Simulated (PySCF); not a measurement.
# CH₇NSSi₂: core binding energies at several levels of theory, part 2 of 4

PySCF 2.14.0. Atoms count from 0. The steps go on from the part before.

**4. X-ray photoelectron lines: PBE0, X2C**

The job: settings as JSON, then the geometry in Å.

```
{"job": {"kind": "xps", "xc": "PBE0"}, "charge": 0, "multiplicity": 1}
C     -1.556420     0.607896     0.704212
N     -0.694893     0.237790    -0.139581
Si    -0.772704    -1.168583    -1.181544
S      0.922524    -2.376011    -0.691966
Si     2.378836    -0.787877    -0.528023
H     -2.524314     0.091913     0.882207
H     -1.378089     1.501021     1.331468
H     -1.988583    -2.020356    -0.987875
H     -0.705193    -0.665003    -2.581748
H      3.699447    -1.469608    -0.659191
H      2.313220    -0.101332     0.792076
H      2.209694     0.199217    -1.633271
```

Method: delta-SCF UKS PBE0, pcX-2 on the ionised atom, pcseg-1 elsewhere, spin-free X2C.

The program printed:

```text
ground state, core basis on atom 0 (C), 148 functions
  cycle   1  E = -1075.81693591  |g| = 3.63e-01
  cycle   2  E = -1075.77442151  |g| = 5.68e-01
  cycle   3  E = -1075.85146002  |g| = 9.41e-02
  cycle   4  E = -1075.85347180  |g| = 3.05e-02
  cycle   5  E = -1075.85374923  |g| = 3.82e-03
  cycle   6  E = -1075.85375434  |g| = 1.23e-03
  cycle   7  E = -1075.85375463  |g| = 3.31e-04
  E(ground) = -1075.85355066 Eh
hole in C 1s of atom 0
  cycle   1  E = -1064.56045373  |g| = 1.50e+00
  cycle   2  E = -1062.93122226  |g| = 2.03e+00
  cycle   3  E = -1064.78861676  |g| = 7.26e-01
  cycle   4  E = -1065.06213955  |g| = 3.76e-01
  cycle   5  E = -1065.11332579  |g| = 1.74e-01
  cycle   6  E = -1065.12576932  |g| = 3.47e-02
  cycle   7  E = -1065.12646540  |g| = 1.32e-02
  cycle   8  E = -1065.12664424  |g| = 5.05e-03
  cycle   9  E = -1065.12669238  |g| = 3.22e-03
  cycle  10  E = -1065.12672394  |g| = 1.74e-03
  cycle  11  E = -1065.12673732  |g| = 8.82e-04
  cycle  12  E = -1065.12673941  |g| = 3.39e-04
  E(ion) = -1065.12652896 Eh   <S^2> = 0.8053   hole on atom = 1.000   binding energy = 291.897 eV
ground state, core basis on atom 1 (N), 148 functions
  cycle   1  E = -1075.86551912  |g| = 7.60e-02
  cycle   2  E = -1075.86503890  |g| = 5.48e-02
  cycle   3  E = -1075.86519717  |g| = 4.81e-02
  cycle   4  E = -1075.86570041  |g| = 1.43e-03
  cycle   5  E = -1075.86570070  |g| = 2.93e-04
  E(ground) = -1075.86555393 Eh
hole in N 1s of atom 1
  cycle   1  E = -1060.29749571  |g| = 1.87e+00
  cycle   2  E = -1058.41068712  |g| = 2.32e+00
  cycle   3  E = -1060.65295177  |g| = 7.28e-01
  cycle   4  E = -1060.98034649  |g| = 2.67e-01
  cycle   5  E = -1061.00694030  |g| = 1.12e-01
  cycle   6  E = -1061.01273625  |g| = 1.23e-02
  cycle   7  E = -1061.01284314  |g| = 5.82e-03
  cycle   8  E = -1061.01287905  |g| = 2.62e-03
  cycle   9  E = -1061.01289577  |g| = 1.45e-03
  cycle  10  E = -1061.01290306  |g| = 7.53e-04
  cycle  11  E = -1061.01290095  |g| = 1.93e-04
  E(ion) = -1061.01264004 Eh   <S^2> = 0.7755   hole on atom = 1.000   binding energy = 404.168 eV
ground state, core basis on atom 2 (Si), 159 functions
  cycle   1  E = -1075.92260693  |g| = 2.11e-01
  cycle   2  E = -1075.92243738  |g| = 5.32e-02
  cycle   3  E = -1075.92200934  |g| = 6.66e-02
  cycle   4  E = -1075.92293032  |g| = 1.40e-02
  cycle   5  E = -1075.92297248  |g| = 1.80e-03
  cycle   6  E = -1075.92297469  |g| = 1.40e-04
  E(ground) = -1075.92277500 Eh
hole in Si 1s of atom 2
  cycle   1  E = -1007.03223310  |g| = 4.39e+00
  cycle   2  E = -1007.11631951  |g| = 2.07e+00
  cycle   3  E = -1007.66447867  |g| = 8.46e-01
  cycle   4  E = -1008.05894211  |g| = 3.17e-01
  cycle   5  E = -1008.10795424  |g| = 1.56e-01
  cycle   6  E = -1008.11820688  |g| = 3.77e-02
  cycle   7  E = -1008.11886478  |g| = 7.00e-03
  cycle   8  E = -1008.11889711  |g| = 1.84e-03
  cycle   9  E = -1008.11889923  |g| = 4.75e-04
  E(ion) = -1008.11868835 Eh   <S^2> = 0.7520   hole on atom = 1.000   binding energy = 1845.043 eV
hole in Si 2p of atom 2
  cycle   1  E = -1071.64693517  |g| = 1.23e+00
  cycle   2  E = -1071.46649177  |g| = 1.13e+00
  cycle   3  E = -1071.91894331  |g| = 3.18e-01
  cycle   4  E = -1071.98028919  |g| = 9.20e-02
  cycle   5  E = -1071.98317707  |g| = 6.27e-02
  cycle   6  E = -1071.98490970  |g| = 1.02e-02
  cycle   7  E = -1071.98496924  |g| = 1.68e-03
  cycle   8  E = -1071.98497118  |g| = 7.06e-04
  cycle   9  E = -1071.98497286  |g| = 2.86e-04
  E(ion) = -1071.98474496 Eh   <S^2> = 0.7528   hole on atom = 1.002   binding energy = 107.159 eV
  2p3/2 = 106.984 eV   2p1/2 = 107.602 eV
ground state, core basis on atom 3 (S), 159 functions
  cycle   1  E = -1075.98665982  |g| = 2.76e-01
  cycle   2  E = -1075.98675787  |g| = 2.79e-02
  cycle   3  E = -1075.98677900  |g| = 2.00e-02
  cycle   4  E = -1075.98686385  |g| = 3.92e-03
  cycle   5  E = -1075.98686743  |g| = 1.67e-03
  cycle   6  E = -1075.98686938  |g| = 2.57e-04
  E(ground) = -1075.98690995 Eh
hole in S 1s of atom 3
  cycle   1  E = -983.86305914  |g| = 5.14e+00
  cycle   2  E = -984.34907751  |g| = 2.03e+00
  cycle   3  E = -984.85191431  |g| = 6.80e-01
  cycle   4  E = -985.05986894  |g| = 2.05e-01
  cycle   5  E = -985.08271799  |g| = 4.86e-02
  cycle   6  E = -985.08363167  |g| = 2.40e-02
  cycle   7  E = -985.08385315  |g| = 9.10e-03
  cycle   8  E = -985.08389119  |g| = 9.39e-04
  cycle   9  E = -985.08389137  |g| = 2.56e-04
  E(ion) = -985.08387549 Eh   <S^2> = 0.7516   hole on atom = 1.000   binding energy = 2473.598 eV
hole in S 2p of atom 3
  cycle   1  E = -1069.35131404  |g| = 1.52e+00
  cycle   2  E = -1069.38960243  |g| = 1.14e+00
  cycle   3  E = -1069.78090254  |g| = 1.55e-01
  cycle   4  E = -1069.79381539  |g| = 6.72e-02
  cycle   5  E = -1069.79622389  |g| = 2.10e-02
  cycle   6  E = -1069.79645312  |g| = 4.03e-03
  cycle   7  E = -1069.79645907  |g| = 1.71e-03
  cycle   8  E = -1069.79646036  |g| = 4.23e-04
  E(ion) = -1069.79642976 Eh   <S^2> = 0.7523   hole on atom = 1.001   binding energy = 168.452 eV
  2p3/2 = 168.125 eV   2p1/2 = 169.346 eV
ground state, core basis on atom 4 (Si), 159 functions
  cycle   1  E = -1075.91737741  |g| = 2.09e-01
  cycle   2  E = -1075.91742118  |g| = 2.90e-02
  cycle   3  E = -1075.91741904  |g| = 2.31e-02
  cycle   4  E = -1075.91755452  |g| = 3.69e-03
  cycle   5  E = -1075.91755991  |g| = 3.83e-04
  E(ground) = -1075.91750162 Eh
hole in Si 1s of atom 4
  cycle   1  E = -1007.04156267  |g| = 4.38e+00
  cycle   2  E = -1007.26069649  |g| = 1.98e+00
  cycle   3  E = -1007.82185386  |g| = 6.81e-01
  cycle   4  E = -1008.08096633  |g| = 2.56e-01
  cycle   5  E = -1008.12398512  |g| = 6.09e-02
  cycle   6  E = -1008.12598680  |g| = 2.98e-02
  cycle   7  E = -1008.12637721  |g| = 1.12e-02
  cycle   8  E = -1008.12643569  |g| = 2.86e-03
  cycle   9  E = -1008.12644030  |g| = 3.84e-04
  E(ion) = -1008.12640620 Eh   <S^2> = 0.7520   hole on atom = 1.000   binding energy = 1844.690 eV
hole in Si 2p of atom 4
  cycle   1  E = -1071.65253835  |g| = 1.22e+00
  cycle   2  E = -1071.57083709  |g| = 1.03e+00
  cycle   3  E = -1071.94446794  |g| = 2.44e-01
  cycle   4  E = -1071.98387532  |g| = 7.25e-02
  cycle   5  E = -1071.98705756  |g| = 2.79e-02
  cycle   6  E = -1071.98748656  |g| = 9.84e-03
  cycle   7  E = -1071.98752795  |g| = 2.86e-03
  cycle   8  E = -1071.98753177  |g| = 7.64e-04
  cycle   9  E = -1071.98753329  |g| = 2.78e-04
  E(ion) = -1071.98750088 Eh   <S^2> = 0.7538   hole on atom = 1.002   binding energy = 106.941 eV
  2p3/2 = 106.691 eV   2p1/2 = 107.309 eV
```

It took 63 s on 1 thread of Arm Neoverse V1, shared host; peak memory 0.64 GiB.

The holes in one table. −ε is the ground-state orbital energy:

```csv
hole,stands for,environment,ΔSCF (eV; 2p as the shell's mean),−ε (eV),⟨S²⟩
C1s on C0,C0,C=N carbon,291.90,280.3,0.805
N1s on N1,N1,imine nitrogen,404.17,391.7,0.775
Si1s on Si2,Si2,"silicon bonded to N, S, 2 H",1845.04,1807.6,0.752
Si2p on Si2,Si2,"silicon bonded to N, S, 2 H",107.19,100.4,0.753
S1s on S3,S3,sulfur bonded to 2 Si,2473.60,2429.5,0.752
S2p on S3,S3,sulfur bonded to 2 Si,168.53,161.2,0.752
Si1s on Si4,Si4,"silicon bonded to S, 3 H",1844.69,1807.2,0.752
Si2p on Si4,Si4,"silicon bonded to S, 3 H",106.90,100.0,0.754
```

With the spin-orbit splitting: Si2 2p3/2 106.98, 2p1/2 107.60 eV; S3 2p3/2 168.13, 2p1/2 169.35 eV; Si4 2p3/2 106.69, 2p1/2 107.31 eV. The table gives each 2p level as the mean over the whole 2p shell (two parts 2p3/2, one part 2p1/2), which differs a little from the single hole in the log.

**5. X-ray photoelectron lines: PBE, X2C**

Settings changed since step 4:

```diff
@@ -1,2 +1,2 @@
-{"job": {"kind": "xps", "xc": "PBE0"}, "charge": 0, "multiplicity": 1}
+{"job": {"kind": "xps", "xc": "PBE"}, "charge": 0, "multiplicity": 1}
 C     -1.556420     0.607896     0.704212
```

With the program's defaults for keys left out, this is: delta-SCF UKS PBE, pcX-2 on the ionised atom, pcseg-1 elsewhere, spin-free X2C.

The program printed:

```text
ground state, core basis on atom 0 (C), 148 functions
  cycle   1  E = -1075.71516572  |g| = 4.20e-01
  cycle   2  E = -1075.56121447  |g| = 8.82e-01
  cycle   3  E = -1075.75430530  |g| = 2.02e-01
  cycle   4  E = -1075.76358149  |g| = 5.22e-02
  cycle   5  E = -1075.76442626  |g| = 9.21e-03
  cycle   6  E = -1075.76445420  |g| = 3.45e-03
  cycle   7  E = -1075.76445686  |g| = 8.14e-04
  cycle   8  E = -1075.76445596  |g| = 2.41e-04
  E(ground) = -1075.76418085 Eh
hole in C 1s of atom 0
  cycle   1  E = -1064.48807004  |g| = 1.51e+00
  cycle   2  E = -1062.07833596  |g| = 2.45e+00
  cycle   3  E = -1064.59759800  |g| = 8.45e-01
  cycle   4  E = -1063.96454316  |g| = 1.13e+00
  cycle   5  E = -1064.98823881  |g| = 2.93e-01
  cycle   6  E = -1065.02307942  |g| = 2.56e-01
  cycle   7  E = -1065.05597328  |g| = 6.18e-02
  cycle   8  E = -1065.05391447  |g| = 7.62e-02
  cycle   9  E = -1065.05916626  |g| = 9.60e-03
  cycle  10  E = -1065.05914972  |g| = 1.04e-02
  cycle  11  E = -1065.05923565  |g| = 3.30e-03
  cycle  12  E = -1065.05924663  |g| = 8.51e-04
  cycle  13  E = -1065.05924587  |g| = 5.86e-04
  cycle  14  E = -1065.05924589  |g| = 1.01e-04
  E(ion) = -1065.05894706 Eh   <S^2> = 0.8456   hole on atom = 1.000   binding energy = 291.304 eV
ground state, core basis on atom 1 (N), 148 functions
  cycle   1  E = -1075.77557450  |g| = 9.50e-02
  cycle   2  E = -1075.77352103  |g| = 1.02e-01
  cycle   3  E = -1075.77397759  |g| = 9.13e-02
  cycle   4  E = -1075.77584710  |g| = 4.85e-03
  cycle   5  E = -1075.77585548  |g| = 1.20e-03
  cycle   6  E = -1075.77585489  |g| = 2.89e-04
  E(ground) = -1075.77568109 Eh
hole in N 1s of atom 1
  cycle   1  E = -1060.21938895  |g| = 1.89e+00
  cycle   2  E = -1057.57611986  |g| = 2.71e+00
  cycle   3  E = -1060.44247498  |g| = 8.32e-01
  cycle   4  E = -1059.62808055  |g| = 1.07e+00
  cycle   5  E = -1060.85323352  |g| = 3.22e-01
  cycle   6  E = -1060.91634402  |g| = 1.72e-01
  cycle   7  E = -1060.93272515  |g| = 5.61e-02
  cycle   8  E = -1060.93497855  |g| = 2.45e-02
  cycle   9  E = -1060.93554750  |g| = 3.39e-03
  cycle  10  E = -1060.93555339  |g| = 1.50e-03
  cycle  11  E = -1060.93555638  |g| = 6.16e-04
  cycle  12  E = -1060.93555532  |g| = 3.93e-04
  E(ion) = -1060.93520083 Eh   <S^2> = 0.7672   hole on atom = 1.000   binding energy = 403.830 eV
ground state, core basis on atom 2 (Si), 159 functions
  cycle   1  E = -1075.83342292  |g| = 2.70e-01
  cycle   2  E = -1075.83268756  |g| = 8.00e-02
  cycle   3  E = -1075.82990051  |g| = 1.33e-01
  cycle   4  E = -1075.83356024  |g| = 3.79e-02
  cycle   5  E = -1075.83389350  |g| = 6.44e-03
  cycle   6  E = -1075.83390342  |g| = 6.76e-04
  cycle   7  E = -1075.83390250  |g| = 1.83e-04
  E(ground) = -1075.83365872 Eh
hole in Si 1s of atom 2
  cycle   1  E = -1006.97803869  |g| = 4.42e+00
  cycle   2  E = -1005.78979742  |g| = 2.78e+00
  cycle   3  E = -1006.58873816  |g| = 1.42e+00
  cycle   4  E = -1007.80022359  |g| = 6.96e-01
  cycle   5  E = -1007.89772685  |g| = 6.06e-01
  cycle   6  E = -1008.06699021  |g| = 1.19e-01
  cycle   7  E = -1008.07368443  |g| = 3.72e-02
  cycle   8  E = -1008.07448998  |g| = 9.82e-03
  cycle   9  E = -1008.07455025  |g| = 2.08e-03
  cycle  10  E = -1008.07455244  |g| = 9.71e-04
  cycle  11  E = -1008.07455122  |g| = 2.68e-04
  E(ion) = -1008.07428765 Eh   <S^2> = 0.7515   hole on atom = 1.000   binding energy = 1843.826 eV
hole in Si 2p of atom 2
  cycle   1  E = -1071.56862701  |g| = 1.24e+00
  cycle   2  E = -1070.63575416  |g| = 1.68e+00
  cycle   3  E = -1071.71984866  |g| = 5.20e-01
  cycle   4  E = -1071.87843534  |g| = 2.37e-01
  cycle   5  E = -1071.89227047  |g| = 1.94e-01
  cycle   6  E = -1071.90946381  |g| = 3.64e-02
  cycle   7  E = -1071.91026430  |g| = 7.66e-03
  cycle   8  E = -1071.91029883  |g| = 3.37e-03
  cycle   9  E = -1071.91030659  |g| = 1.22e-03
  cycle  10  E = -1071.91030657  |g| = 2.06e-04
  E(ion) = -1071.91002042 Eh   <S^2> = 0.7518   hole on atom = 1.002   binding energy = 106.768 eV
  2p3/2 = 106.596 eV   2p1/2 = 107.222 eV
ground state, core basis on atom 3 (S), 159 functions
  cycle   1  E = -1075.89778747  |g| = 3.53e-01
  cycle   2  E = -1075.89775365  |g| = 4.82e-02
  cycle   3  E = -1075.89751308  |g| = 4.95e-02
  cycle   4  E = -1075.89814864  |g| = 9.67e-03
  cycle   5  E = -1075.89817066  |g| = 4.15e-03
  cycle   6  E = -1075.89817222  |g| = 1.42e-03
  cycle   7  E = -1075.89817305  |g| = 1.87e-04
  E(ground) = -1075.89819691 Eh
hole in S 1s of atom 3
  cycle   1  E = -983.81333926  |g| = 5.18e+00
  cycle   2  E = -982.06742925  |g| = 2.87e+00
  cycle   3  E = -973.20154542  |g| = 3.17e+00
  cycle   4  E = -984.96154269  |g| = 3.79e-01
  cycle   5  E = -984.72997584  |g| = 8.01e-01
  cycle   6  E = -985.03565926  |g| = 1.24e-01
  cycle   7  E = -985.04208633  |g| = 4.57e-02
  cycle   8  E = -985.04327636  |g| = 8.89e-03
  cycle   9  E = -985.04331570  |g| = 5.25e-03
  cycle  10  E = -985.04333153  |g| = 1.43e-03
  cycle  11  E = -985.04333283  |g| = 2.23e-04
  E(ion) = -985.04330729 Eh   <S^2> = 0.7512   hole on atom = 1.000   binding energy = 2472.287 eV
hole in S 2p of atom 3
  cycle   1  E = -1069.27300102  |g| = 1.53e+00
  cycle   2  E = -1067.39834997  |g| = 1.98e+00
  cycle   3  E = -1066.88997328  |g| = 1.66e+00
  cycle   4  E = -1069.69340491  |g| = 2.40e-01
  cycle   5  E = -1069.65983904  |g| = 3.55e-01
  cycle   6  E = -1069.71687691  |g| = 9.21e-02
  cycle   7  E = -1069.72113606  |g| = 2.22e-02
  cycle   8  E = -1069.72143207  |g| = 5.39e-03
  cycle   9  E = -1069.72144771  |g| = 1.79e-03
  cycle  10  E = -1069.72144948  |g| = 7.42e-04
  cycle  11  E = -1069.72144959  |g| = 1.39e-04
  E(ion) = -1069.72140349 Eh   <S^2> = 0.7514   hole on atom = 1.001   binding energy = 168.079 eV
  2p3/2 = 167.769 eV   2p1/2 = 169.002 eV
ground state, core basis on atom 4 (Si), 159 functions
  cycle   1  E = -1075.82856962  |g| = 2.67e-01
  cycle   2  E = -1075.82851481  |g| = 4.53e-02
  cycle   3  E = -1075.82827805  |g| = 4.50e-02
  cycle   4  E = -1075.82877608  |g| = 1.07e-02
  cycle   5  E = -1075.82881893  |g| = 1.74e-03
  cycle   6  E = -1075.82882019  |g| = 4.29e-04
  E(ground) = -1075.82875064 Eh
hole in Si 1s of atom 4
  cycle   1  E = -1006.98613977  |g| = 4.42e+00
  cycle   2  E = -1005.24545406  |g| = 2.76e+00
  cycle   3  E = -999.72166277  |g| = 2.54e+00
  cycle   4  E = -1007.73168720  |g| = 7.00e-01
  cycle   5  E = -1007.93022346  |g| = 5.28e-01
  cycle   6  E = -1008.01314513  |g| = 3.48e-01
  cycle   7  E = -1008.07312720  |g| = 1.17e-01
  cycle   8  E = -1008.07958508  |g| = 3.61e-02
  cycle   9  E = -1008.08045718  |g| = 1.28e-02
  cycle  10  E = -1008.08056089  |g| = 4.57e-03
  cycle  11  E = -1008.08057263  |g| = 1.35e-03
  cycle  12  E = -1008.08057180  |g| = 3.08e-04
  E(ion) = -1008.08054177 Eh   <S^2> = 0.7516   hole on atom = 1.000   binding energy = 1843.523 eV
hole in Si 2p of atom 4
  cycle   1  E = -1071.57263463  |g| = 1.23e+00
  cycle   2  E = -1069.91404754  |g| = 1.77e+00
  cycle   3  E = -1071.46833139  |g| = 8.06e-01
  cycle   4  E = -1071.87315046  |g| = 2.47e-01
  cycle   5  E = -1071.87067265  |g| = 2.71e-01
  cycle   6  E = -1071.90906832  |g| = 6.44e-02
  cycle   7  E = -1071.91089804  |g| = 2.17e-02
  cycle   8  E = -1071.91122973  |g| = 5.48e-03
  cycle   9  E = -1071.91124589  |g| = 1.03e-03
  cycle  10  E = -1071.91124744  |g| = 3.69e-04
  E(ion) = -1071.91121749 Eh   <S^2> = 0.7523   hole on atom = 1.002   binding energy = 106.602 eV
  2p3/2 = 106.340 eV   2p1/2 = 106.966 eV
```

It took 30 s on 1 thread of Arm Neoverse V1, shared host; peak memory 0.56 GiB.

Binding energies by hole, beside the orbital energy of the ground state; the difference holds orbital relaxation and, for a density functional, its self-interaction error:

```csv
hole,stands for,environment,ΔSCF (eV; 2p as the shell's mean),−ε (eV),⟨S²⟩
C1s on C0,C0,C=N carbon,291.30,271.0,0.846
N1s on N1,N1,imine nitrogen,403.83,380.9,0.767
Si1s on Si2,Si2,"silicon bonded to N, S, 2 H",1843.83,1784.3,0.752
Si2p on Si2,Si2,"silicon bonded to N, S, 2 H",106.80,94.8,0.752
S1s on S3,S3,sulfur bonded to 2 Si,2472.29,2402.7,0.751
S2p on S3,S3,sulfur bonded to 2 Si,168.18,154.6,0.751
Si1s on Si4,Si4,"silicon bonded to S, 3 H",1843.52,1784.0,0.752
Si2p on Si4,Si4,"silicon bonded to S, 3 H",106.55,94.5,0.752
```

With the spin-orbit splitting: Si2 2p3/2 106.60, 2p1/2 107.22 eV; S3 2p3/2 167.77, 2p1/2 169.00 eV; Si4 2p3/2 106.34, 2p1/2 106.97 eV. The table gives each 2p level as the mean over the whole 2p shell (two parts 2p3/2, one part 2p1/2), which differs a little from the single hole in the log.

(Continued in part 3 of 4.)
